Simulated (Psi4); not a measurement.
# MP2/LANL2DZ (fitted SCF, core potential, Cartesian functions) run of C12H30NO3SiTa (SMILES CC(C)[O][Ta](=[N][Si](C)(C)C)([O]C(C)C)[O]C(C)C)

Aim: the energy difference between two shapes of C12H30NO3SiTa at MP2/LANL2DZ (fitted SCF, core potential, Cartesian functions), from 2 runs. 

The results are computed with Psi4 1.11.

1 further run of the same task is left out (it didn't finish).

**1. The molecule**

C12H30NO3SiTa has 48 atoms, charge 0, and is taken as a singlet. SMILES: `CC(C)[O][Ta](=[N][Si](C)(C)C)([O]C(C)C)[O]C(C)C`. Geometry: a GFN2-xTB relaxation, a rough one for these elements and not checked as a minimum. This is one conformer, not always the lowest.

Some bond lengths: Ta1–N2 1.828 Å, N2–Si3 1.711 Å, Si3–C4 1.920 Å, Si3–C5 1.916 Å, Si3–C6 1.924 Å, Ta1–O16 1.893 Å, O16–C17 1.392 Å, C17–C18 1.534 Å, C17–C19 1.534 Å, Ta1–O27 1.894 Å, O27–C28 1.399 Å, C28–C29 1.533 Å, C28–C30 1.532 Å, Ta1–O38 1.893 Å, O38–C39 1.397 Å, C39–C40 1.532 Å. Some angles: Ta1–N2–Si3 179.1°, N2–Ta1–O16 107.4°, N2–Ta1–O27 108.5°, N2–Ta1–O38 109.4°, O16–Ta1–O27 112.1°, O16–Ta1–O38 111.7°, O27–Ta1–O38 107.6°, N2–Si3–C4 110.8°, N2–Si3–C5 111.0°, N2–Si3–C6 110.9°.

**2. A single-point energy at MP2/LANL2DZ (fitted SCF, core potential, Cartesian functions)**

run.py reads:

```python
import psi4

psi4.set_memory('3300 MB')
psi4.set_num_threads(1)
psi4.core.set_output_file('c12h30no3sita.out', False)

m = psi4.geometry("""
Ta     0.821200    -0.407590    -0.334240
N     -0.880990     0.258430    -0.329160
Si    -2.482840     0.859580    -0.339290
C     -2.492650     2.777420    -0.250640
C     -3.411360     0.317030    -1.925430
C     -3.470970     0.209020     1.177460
H     -2.100480     3.136340     0.695780
H     -3.499120     3.169330    -0.358230
H     -1.885990     3.203610    -1.043140
H     -4.389930     0.781630    -1.993370
H     -3.553760    -0.758590    -1.952370
H     -2.847530     0.593490    -2.809980
H     -2.959370     0.423870     2.110730
H     -3.620480    -0.864630     1.123450
H     -4.451220     0.672600     1.227410
O      1.484570    -0.251380    -2.099800
C      2.820260    -0.366310    -2.475840
C      3.540970     0.966950    -2.240380
C      3.502290    -1.492400    -1.688300
H      2.853300    -0.608510    -3.553600
H      3.492520     1.217690    -1.179640
H      4.582010     0.901830    -2.548630
H      3.048580     1.754870    -2.806820
H      2.918950    -2.408970    -1.782600
H      3.565850    -1.220190    -0.632860
H      4.506850    -1.673880    -2.065820
O      1.856950     0.579630     0.907000
C      1.700540     1.679400     1.757100
C      1.404420     2.937350     0.932900
C      0.567190     1.412210     2.752620
H      2.648420     1.816040     2.309040
H      0.505060     2.758150     0.343650
H      1.254950     3.792950     1.586440
H      2.232030     3.150270     0.258860
H      0.787510     0.517810     3.332210
H     -0.352490     1.251100     2.190260
H      0.447830     2.254250     3.429630
O      0.794960    -2.208550     0.247660
C     -0.141950    -3.146950     0.686170
C     -0.796660    -2.657380     1.982110
C     -1.199600    -3.374760    -0.399340
H      0.393610    -4.094050     0.881030
H     -1.282840    -1.703010     1.781060
H     -1.526660    -3.379570     2.338630
H     -0.037230    -2.513080     2.748250
H     -0.724520    -3.730820    -1.311660
H     -1.690610    -2.423910    -0.607230
H     -1.931590    -4.108370    -0.071060
units angstrom
""")

psi4.set_options({
    'basis': 'LANL2DZ',
    'reference': 'rhf',
    'scf_type': 'df',
    'num_frozen_docc': 0,
    'mp2_type': 'conv',
})

E = psi4.energy("mp2")
print(f'total energy {E:.8f} hartree = {E * 27.211386:.5f} eV')
```

The run is started by

```bash
$ python run.py
```

c12h30no3sita.out:

```text
[...]
    !!!  WARNING: ECP capability is in beta. Please check occupations closely.  !!!
[...]
  Running in c1 symmetry.
[...]
  Nuclear repulsion = 1569.499203895235951
[...]
  Multiplicity = 1
[...]
  Nalpha       = 75
  Nbeta        = 75
[...]
    Number of basis functions: 236
[...]
   @DF-RHF iter   1:  -811.17240848422296   -2.43193e+00   4.94410e-03 ADIIS/DIIS
[...]
   @DF-RHF iter  15:  -811.96048719485088   -3.18323e-11   5.35417e-09 DIIS
[...]
    Orbital Energies [Eh]
    ---------------------
    Doubly Occupied:
       1A    -20.549224     2A    -20.545229     3A    -20.541164
       4A    -15.496623     5A    -11.299376     6A    -11.298549
       7A    -11.296063     8A    -11.225113     9A    -11.217366
      10A    -11.215347    11A    -11.215079    12A    -11.213458
      13A    -11.213401    14A    -11.183447    15A    -11.182814
      16A    -11.180140    17A     -3.324526    18A     -1.916387
      19A     -1.914475    20A     -1.912771    21A     -1.354361
      22A     -1.340259    23A     -1.337081    24A     -1.047679
      25A     -1.044301    26A     -1.041615    27A     -1.015862
      28A     -0.951663    29A     -0.944792    30A     -0.942955
      31A     -0.940582    32A     -0.915730    33A     -0.913947
      34A     -0.813795    35A     -0.806081    36A     -0.803900
[...]
  @DF-RHF Final Energy:  -811.96048719485088
   => Energetics <=
    Nuclear Repulsion Energy =           1569.4992038952359508
    One-Electron Energy =               -4247.0137375069934933
    Two-Electron Energy =                1865.5540464169066581
    Total Energy =                       -811.9604871948508844
[...]
 Multipole Moments:
 ------------------------------------------------------------------------------------
     Multipole            Electronic (a.u.)      Nuclear  (a.u.)        Total (a.u.)
 ------------------------------------------------------------------------------------
 L = 1.  Multiply by 2.5417464519 to convert [e a0] to [Debye]
 Dipole X            :         30.1402637          -29.4133403            0.7269234
 Dipole Y            :        -19.8113897           19.6256163           -0.1857734
 Dipole Z            :        -30.4730659           30.8860049            0.4129390
 Magnitude           :                                                    0.8564158
[...]
	SCS-MP2 Total Energy (a.u.)        :  -813.74852989138219
	SOS-MP2 Total Energy (a.u.)        :  -813.60425212338680
	SCSN-MP2 Total Energy (a.u.)       :  -812.72227380986624
[...]
	SOS-PI-MP2 Total Energy (a.u.)     :  -813.87821294480955
[...]
	MP2 Total Energy (a.u.)            :  -813.76312460595022
[...]
```

The script printed:

```text
total energy -813.76312461 hartree = -22143.62250 eV
```

Run time: 3.4 min. Hardware: 1 thread of Intel Xeon 6975P-C (Granite Rapids), shared host; peak memory 3.3 GiB.

**3. The distorted shape at the same level**

c12h30no3sita.dat reads:

```
memory 3300 MB

molecule {
  0 1
  Ta     0.841368    -0.457095    -0.334610
  N     -0.875310     0.241253    -0.318875
  Si    -2.474320     0.885320    -0.361871
  C     -2.497234     2.790064    -0.248583
  C     -3.412524     0.320921    -1.890011
  C     -3.481535     0.237057     1.153208
  H     -2.110353     3.134721     0.704270
  H     -3.506023     3.153789    -0.335845
  H     -1.895615     3.174208    -1.050833
  H     -4.373918     0.753278    -2.006280
  H     -3.565289    -0.734806    -1.926023
  H     -2.841190     0.583584    -2.822022
  H     -2.982711     0.443777     2.088411
  H     -3.644030    -0.865921     1.162673
  H     -4.443501     0.676877     1.245008
  O      1.513036    -0.263836    -2.096180
  C      2.791972    -0.343157    -2.472101
  C      3.543636     0.980119    -2.277551
  C      3.493111    -1.510105    -1.683224
  H      2.861762    -0.606450    -3.544407
  H      3.497389     1.216376    -1.193517
  H      4.585229     0.894213    -2.519509
  H      3.066025     1.737724    -2.761480
  H      2.924594    -2.394919    -1.786297
  H      3.589033    -1.272726    -0.640687
  H      4.517420    -1.649914    -2.051411
  O      1.872006     0.572775     0.886064
  C      1.718325     1.679214     1.736767
  C      1.420844     2.928012     0.937717
  C      0.585462     1.422674     2.768545
  H      2.636919     1.822322     2.296358
  H      0.497256     2.764435     0.317733
  H      1.283840     3.771892     1.571320
  H      2.206815     3.152882     0.273650
  H      0.797073     0.507913     3.310203
  H     -0.341731     1.269362     2.161117
  H      0.476758     2.222385     3.460950
  O      0.798723    -2.168836     0.253413
  C     -0.144078    -3.159370     0.714250
  C     -0.805492    -2.636260     1.958134
  C     -1.188543    -3.355712    -0.388738
  H      0.397360    -4.095161     0.903189
  H     -1.304584    -1.710737     1.784693
  H     -1.563168    -3.391134     2.362827
  H     -0.059669    -2.490250     2.749341
  H     -0.711044    -3.726245    -1.292081
  H     -1.710211    -2.456376    -0.612149
  H     -1.911558    -4.120970    -0.088638
}

set basis LANL2DZ
set reference rhf
set scf_type df
set num_frozen_docc 0
set mp2_type conv

energy_value, wavefunction = energy('mp2', return_wfn=True)
print_variables()
```

The run is started by

```bash
$ psi4 -n 1 c12h30no3sita.dat c12h30no3sita.out
```

c12h30no3sita.out:

```text
[...]
    !!!  WARNING: ECP capability is in beta. Please check occupations closely.  !!!
[...]
  Running in c1 symmetry.
[...]
  Nuclear repulsion = 1571.875544697088799
[...]
  Multiplicity = 1
[...]
  Nalpha       = 75
  Nbeta        = 75
[...]
    Number of basis functions: 236
[...]
   @DF-RHF iter   1:  -811.15909765920640   -2.23577e+00   4.84394e-03 ADIIS/DIIS
[...]
   @DF-RHF iter  15:  -811.93018074302984   -2.19416e-11   7.70021e-09 DIIS
[...]
    Orbital Energies [Eh]
    ---------------------
    Doubly Occupied:
       1A    -20.556877     2A    -20.544490     3A    -20.537026
       4A    -15.492104     5A    -11.309139     6A    -11.295231
       7A    -11.293507     8A    -11.222106     9A    -11.217920
      10A    -11.217362    11A    -11.212325    12A    -11.207482
      13A    -11.206022    14A    -11.179519    15A    -11.176934
      16A    -11.176154    17A     -3.321848    18A     -1.922152
      19A     -1.911705    20A     -1.907655    21A     -1.371683
      22A     -1.340804    23A     -1.330933    24A     -1.057133
      25A     -1.042401    26A     -1.037756    27A     -1.007221
      28A     -0.955154    29A     -0.949778    30A     -0.942383
      31A     -0.940219    32A     -0.917426    33A     -0.912584
      34A     -0.820048    35A     -0.810806    36A     -0.805075
[...]
  @DF-RHF Final Energy:  -811.93018074302984
   => Energetics <=
    Nuclear Repulsion Energy =           1571.8755446970887988
    One-Electron Energy =               -4251.6903231091491762
    Two-Electron Energy =                1867.8845976690301995
    Total Energy =                       -811.9301807430299505
[...]
 Multipole Moments:
 ------------------------------------------------------------------------------------
     Multipole            Electronic (a.u.)      Nuclear  (a.u.)        Total (a.u.)
 ------------------------------------------------------------------------------------
 L = 1.  Multiply by 2.5417464519 to convert [e a0] to [Debye]
 Dipole X            :         31.7311807          -31.0793907            0.6517900
 Dipole Y            :        -24.5139193           24.0359893           -0.4779300
 Dipole Z            :        -30.8175992           31.2895674            0.4719682
 Magnitude           :                                                    0.9359494
[...]
	SCS-MP2 Total Energy (a.u.)        :  -813.71242094820229
	SOS-MP2 Total Energy (a.u.)        :  -813.56852501177138
	SCSN-MP2 Total Energy (a.u.)       :  -812.68995128738527
[...]
	SOS-PI-MP2 Total Energy (a.u.)     :  -813.84158238989494
[...]
	MP2 Total Energy (a.u.)            :  -813.72715544294067
[...]
```

Run time: 3.4 min. Hardware: 1 thread of Intel Xeon 6975P-C (Granite Rapids), shared host; peak memory 3.3 GiB.

**4. Summary of results**

At MP2/LANL2DZ (fitted SCF, core potential, Cartesian functions):

| quantity | value |
| --- | --- |
| first shape: total energy | -813.76312 Eh |
| first shape: HOMO energy (Hartree–Fock orbitals) | -9.63 eV |
| first shape: LUMO energy (Hartree–Fock orbitals) | 2.99 eV |
| first shape: HOMO–LUMO gap (Hartree–Fock orbitals) | 12.62 eV |
| first shape: correlation energy | -1802.6 mEh |
| distorted shape: total energy | -813.72716 Eh |
| distorted shape: HOMO energy (Hartree–Fock orbitals) | -9.42 eV |
| distorted shape: LUMO energy (Hartree–Fock orbitals) | 2.97 eV |
| distorted shape: HOMO–LUMO gap (Hartree–Fock orbitals) | 12.38 eV |
| distorted shape: correlation energy | -1797.0 mEh |
| energy change with the atoms displaced | 0.979 eV |

What this shows: With the atoms displaced the energy rises by 0.98 eV (94.4 kJ/mol). The first shape isn't relaxed at this level, so the change isn't measured from a minimum.
